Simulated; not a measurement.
# Ag3AuSe2 (Fischesserite): the cost of one run

Method: DFT PBE, scalar-relativistic, plane waves, PAW.

## Step 1: The structure to begin with

The structure is cubic, space group I4_132 (No. 214). Conventional cell: a = 10.113 Å, b = 10.113 Å, c = 10.113 Å, α = 90.00°, β = 90.00°, γ = 90.00°. Around Ag (site symmetry 2) lie 4 Se at 2.78 to 2.91 Å and 2 Au at 3.07 Å and 4 Ag at 3.07 to 3.12 Å. Se (site symmetry 3) is surrounded by 1 Au at 2.49 Å and 6 Ag at 2.78 to 2.91 Å. Au (site symmetry 32) has 2 Se at 2.49 Å as nearest neighbours.

As a file:

```cif
data_structure
_symmetry_space_group_name_H-M 'P 1'
_symmetry_Int_Tables_number 1
_cell_length_a 8.7577
_cell_length_b 8.7577
_cell_length_c 8.7577
_cell_angle_alpha 109.471
_cell_angle_beta 109.471
_cell_angle_gamma 109.471
_cell_volume 517.07
loop_
_atom_site_label
_atom_site_type_symbol
_atom_site_fract_x
_atom_site_fract_y
_atom_site_fract_z
_atom_site_occupancy
Ag1 Ag 0.25000 0.62174 0.37174 1
Ag2 Ag 0.62174 0.75000 0.37174 1
Ag3 Ag 0.75000 0.87826 0.12826 1
Ag4 Ag 0.87826 0.25000 0.12826 1
Ag5 Ag 0.37174 0.25000 0.62174 1
Ag6 Ag 0.37174 0.62174 0.75000 1
Ag7 Ag 0.12826 0.75000 0.87826 1
Ag8 Ag 0.12826 0.87826 0.25000 1
Ag9 Ag 0.25000 0.12826 0.87826 1
Ag10 Ag 0.62174 0.37174 0.25000 1
Ag11 Ag 0.75000 0.37174 0.62174 1
Ag12 Ag 0.87826 0.12826 0.75000 1
Se1 Se 0.53487 0.53487 0.53487 1
Se2 Se 0.53487 0.50000 0.00000 1
Se3 Se 0.50000 0.00000 0.96513 1
Se4 Se 0.00000 0.53487 0.50000 1
Se5 Se 0.96513 0.50000 0.00000 1
Se6 Se 0.96513 0.96513 0.96513 1
Se7 Se 0.00000 0.96513 0.50000 1
Se8 Se 0.50000 0.00000 0.53487 1
Au1 Au 0.25000 0.25000 0.25000 1
Au2 Au 0.25000 0.50000 0.00000 1
Au3 Au 0.50000 0.00000 0.25000 1
Au4 Au 0.00000 0.25000 0.50000 1
```

This cell comes from an earlier session at PBE: 21.545 Å³/atom at 0.03 GPa, on a 4×4×4 mesh.

## Step 2: Field gradients and densities at the nuclei

Input file input.yaml:

```yaml
crystal:
  lattice:
    - [-5.0562621714, 5.0562621714, 5.0562621714]
    - [5.0562621714, -5.0562621714, 5.0562621714]
    - [5.0562621714, 5.0562621714, -5.0562621714]
  atoms:
    - { symbol: Ag, position: [0.25, 0.6217383995, 0.3717383995] }
    - { symbol: Ag, position: [0.6217383995, 0.75, 0.3717383995] }
    - { symbol: Ag, position: [0.75, 0.8782616005, 0.1282616005] }
    - { symbol: Ag, position: [0.8782616005, 0.25, 0.1282616005] }
    - { symbol: Ag, position: [0.3717383995, 0.25, 0.6217383995] }
    - { symbol: Ag, position: [0.3717383995, 0.6217383995, 0.75] }
    - { symbol: Ag, position: [0.1282616005, 0.75, 0.8782616005] }
    - { symbol: Ag, position: [0.1282616005, 0.8782616005, 0.25] }
    - { symbol: Ag, position: [0.25, 0.1282616005, 0.8782616005] }
    - { symbol: Ag, position: [0.6217383995, 0.3717383995, 0.25] }
    - { symbol: Ag, position: [0.75, 0.3717383995, 0.6217383995] }
    - { symbol: Ag, position: [0.8782616005, 0.1282616005, 0.75] }
    - { symbol: Se, position: [0.5348731871, 0.5348731871, 0.5348731871] }
    - { symbol: Se, position: [0.5348731871, 0.5, 0.0] }
    - { symbol: Se, position: [0.5, 0.0, 0.9651268129] }
    - { symbol: Se, position: [0.0, 0.5348731871, 0.5] }
    - { symbol: Se, position: [0.9651268129, 0.5, 0.0] }
    - { symbol: Se, position: [0.9651268129, 0.9651268129, 0.9651268129] }
    - { symbol: Se, position: [0.0, 0.9651268129, 0.5] }
    - { symbol: Se, position: [0.5, 0.0, 0.5348731871] }
    - { symbol: Au, position: [0.25, 0.25, 0.25] }
    - { symbol: Au, position: [0.25, 0.5, 0.0] }
    - { symbol: Au, position: [0.5, 0.0, 0.25] }
    - { symbol: Au, position: [0.0, 0.25, 0.5] }
basis:
  ecutwfc: 420
  ecutrho_ratio: 4
kpoints:
  mp_grid: { grid: [4, 4, 4] }
hamiltonian:
  xc: pbe
  pseudopotentials: { kind: paw, frozen_core: stored }
scf:
  occupations: { method: gaussian, width: 0.05 }
output:
  forces: true
  stress: true
  eigenvalues: true
  efg: { contact_densities: true, quadrupole_moments_barn: { Au: 0.547 } }
```

Command:

```sh
$ dft run input.yaml --threads 4 --pin off --max-ram 10240MiB --backend cpu --events-out ev --progress --plain --runs-dir out
```

**Question.** How long does this run take on 4 threads of AMD EPYC (Zen 3), shared host, and how much memory does it need?

About 74 s, with a peak of 2.8 GiB.
